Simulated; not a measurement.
**CH4N (methyl amino radical): UPBE/def2-TZVP**

What is the electronic atomisation energy of CH4N (methyl amino radical) at UPBE/def2-TZVP? 

Program for the calculation: unnamed code.

53 further runs of the same task are left out: 53 set aside as unsound or not needed.

## (1) The structure to begin with

CH4N: 6 atoms, total charge 0, spin state doublet. SMILES: `C[NH]`. The coordinates come from a PBE0-D4/def2-TZVP relaxation.

Bond lengths: C1–N2 1.430 Å, C1–H3 1.101 Å, C1–H4 1.091 Å, C1–H5 1.101 Å, N2–H6 1.025 Å. Angles: C1–N2–H6 106.9°, N2–C1–H3 111.4°, N2–C1–H4 110.8°, N2–C1–H5 111.7°, H3–C1–H4 108.5°, H3–C1–H5 105.6°, H4–C1–H5 108.6°.

## (2) The energy at UPBE/def2-TZVP

File run.yaml:

```yaml
crystal:
  periodic: [false, false, false]
  atoms:
    - symbol: C
      position_ang: [-0.068100, -0.273300, -0.237300]
    - symbol: "N"
      position_ang: [-0.284200, 0.423100, 0.992400]
    - symbol: H
      position_ang: [-0.267300, 0.373500, -1.106000]
    - symbol: H
      position_ang: [-0.712900, -1.151300, -0.303700]
    - symbol: H
      position_ang: [0.978900, -0.597100, -0.342200]
    - symbol: H
      position_ang: [0.353600, 1.225100, 0.996700]
basis:
  gaussian:
    orbitals: def2-TZVP
magnetization:
  spin_polarized: true
  initial_magnetization: 1
hamiltonian:
  xc: {name: PBE}
accuracy: high
output:
  orbitals: {seedname: orbitals}
```

The run is started by

```
dft run run.yaml --threads 1 --pin off --max-ram 3480MiB --events-out events.jsonl --progress --plain --runs-dir runs
```

Log:

```text
Warning: RAYON_NUM_THREADS=1 ignored (pool sized by the plan → 1); use --threads N
Functional definition: PBE
  name "PBE"
  parameter kappa = 0.804
  parameter beta = 0.06672455060314922
  exchange = pbe_x(kappa = kappa, mu = beta*pi^2/3)
  correlation = pbe_c(beta = beta)
1574 factors; integrals over basis functions are off by at most 3.6e-9 eV
mean field evaluation 1: about -2580.9244 eV, gradient 3.9e1 eV
mean field evaluation 2: about -2571.0069 eV, gradient 5.8e1 eV
mean field evaluation 4: about -2587.7350 eV, gradient 4.8e0 eV
mean field evaluation 8: about -2587.8267 eV, gradient 2.2e-2 eV
mean field evaluation 16: about -2587.8267 eV, gradient 8.0e-6 eV
mean field -2587.82667046 eV, -95.1008760474 hartree, gradient 5.1e-8 eV, S^2 0.752980; 0 other end points of the search recorded, 0 dependent functions left out
reference -2587.82667341 eV, -95.1008761558 hartree; 9, 8 occupied and 77, 78 virtual orbitals, 1574 factors
Total energy: -2587.82667341 eV, -95.1008761558 hartree
```

Run time: 4.2 s. Hardware: 1 thread of Arm Neoverse V2, shared host; peak memory 0.2 GiB.

## (3) The C atom at the same level

File molecule.yaml:

```yaml
crystal:
  periodic: [false, false, false]
  atoms:
    - {symbol: C, position_ang: [0.000000, 0.000000, 0.000000]}
basis:
  gaussian: {orbitals: def2-TZVP}
total_charge: 0
magnetization: {spin_polarized: true, initial_magnetization: 2}
hamiltonian: {xc: {name: PBE}}
accuracy: high
```

The run is started by

```
dft run molecule.yaml --threads 1 --pin off --max-ram 3480MiB --events-out events.jsonl --progress --plain --runs-dir runs
```

Log:

```text
Warning: RAYON_NUM_THREADS=1 ignored (pool sized by the plan → 1); use --threads N
Functional definition: PBE
  name "PBE"
  parameter kappa = 0.804
  parameter beta = 0.06672455060314922
  exchange = pbe_x(kappa = kappa, mu = beta*pi^2/3)
  correlation = pbe_c(beta = beta)
312 factors; integrals over basis functions are off by at most 3.1e-9 eV
mean field evaluation 1: about -1028.2183 eV, gradient 6.5e0 eV
mean field evaluation 2: about -1028.3494 eV, gradient 4.6e0 eV
mean field evaluation 4: about -1028.4805 eV, gradient 3.2e-1 eV
mean field evaluation 8: about -1028.4807 eV, gradient 1.3e-3 eV
mean field evaluation 16: about -1028.3553 eV, gradient 4.7e0 eV
mean field evaluation 32: about -1028.4812 eV, gradient 8.0e-2 eV
mean field -1028.48073320 eV, -37.7959698160 hartree, gradient 1.1e-8 eV, S^2 2.002882; 2 other end points of the search recorded, 0 dependent functions left out
reference -1028.48073537 eV, -37.7959698956 hartree; 4, 2 occupied and 27, 29 virtual orbitals, 312 factors
Total energy: -1028.48073537 eV, -37.7959698956 hartree
```

Run time: 0.7 s. Hardware: 1 thread of Arm Neoverse V2, shared host.

## (4) The H atom

File job.yaml:

```yaml
crystal:
  periodic: [false, false, false]
  atoms:
    - {symbol: H, position_ang: [0.000000, 0.000000, 0.000000]}
basis:
  gaussian:
    orbitals: def2-TZVP
magnetization:
  spin_polarized: true
  initial_magnetization: 1
hamiltonian:
  xc: {name: PBE}
accuracy: high
```

Run the same way, it converges to -0.49962 Eh (log not shown).

## (5) The N atom at the same level

File in.yaml:

```yaml
crystal:
  periodic: [false, false, false]
  atoms:
    - symbol: "N"
      position_ang: [0.000000, 0.000000, 0.000000]
basis:
  gaussian:
    orbitals: def2-TZVP
accuracy: high
hamiltonian:
  xc: pbe
magnetization:
  spin_polarized: true
  initial_magnetization: 3
```

The run is started by

```
dft run in.yaml --threads 1 --pin off --max-ram 3480MiB --events-out events.jsonl --progress --plain --runs-dir runs
```

Log:

```text
Warning: RAYON_NUM_THREADS=1 ignored (pool sized by the plan → 1); use --threads N
Functional definition: PBE
  name "PBE"
  parameter kappa = 0.804
  parameter beta = 0.06672455060314922
  exchange = pbe_x(kappa = kappa, mu = beta*pi^2/3)
  correlation = pbe_c(beta = beta)
312 factors; integrals over basis functions are off by at most 3.3e-9 eV
mean field evaluation 1: about -1483.5577 eV, gradient 8.9e0 eV
mean field evaluation 2: about -1483.6140 eV, gradient 8.0e0 eV
mean field evaluation 4: about -1483.8956 eV, gradient 1.3e-1 eV
mean field evaluation 8: about -1483.8952 eV, gradient 9.7e-4 eV
mean field -1483.89517677 eV, -54.5321419260 hartree, gradient 3.3e-8 eV, S^2 3.752493; 0 other end points of the search recorded, 0 dependent functions left out
reference -1483.89517839 eV, -54.5321419856 hartree; 5, 2 occupied and 26, 29 virtual orbitals, 312 factors
Total energy: -1483.89517839 eV, -54.5321419856 hartree
```

Run time: 0.36 s. Hardware: 1 thread of Arm Neoverse V2, shared host.

## (6) Results

At UPBE/def2-TZVP:

| quantity | value |
| --- | --- |
| molecule: total energy | -95.10088 Eh |
| molecule: HOMO energy (highest over α and β) | -6.08 eV |
| molecule: LUMO energy (lowest over α and β) | -3.66 eV |
| molecule: ⟨S²⟩ | 0.753 |
| C atom: total energy | -37.79597 Eh |
| C atom: ⟨S²⟩ | 2.003 |
| H atom: total energy | -0.49962 Eh |
| H atom: ⟨S²⟩ | 0.750 |
| N atom: total energy | -54.53214 Eh |
| N atom: ⟨S²⟩ | 3.752 |
| electronic atomisation energy | 21.070 eV |

Taking the molecule apart into free atoms costs 21.07 eV (2033 kJ/mol), before zero-point energy and without spin-orbit coupling.
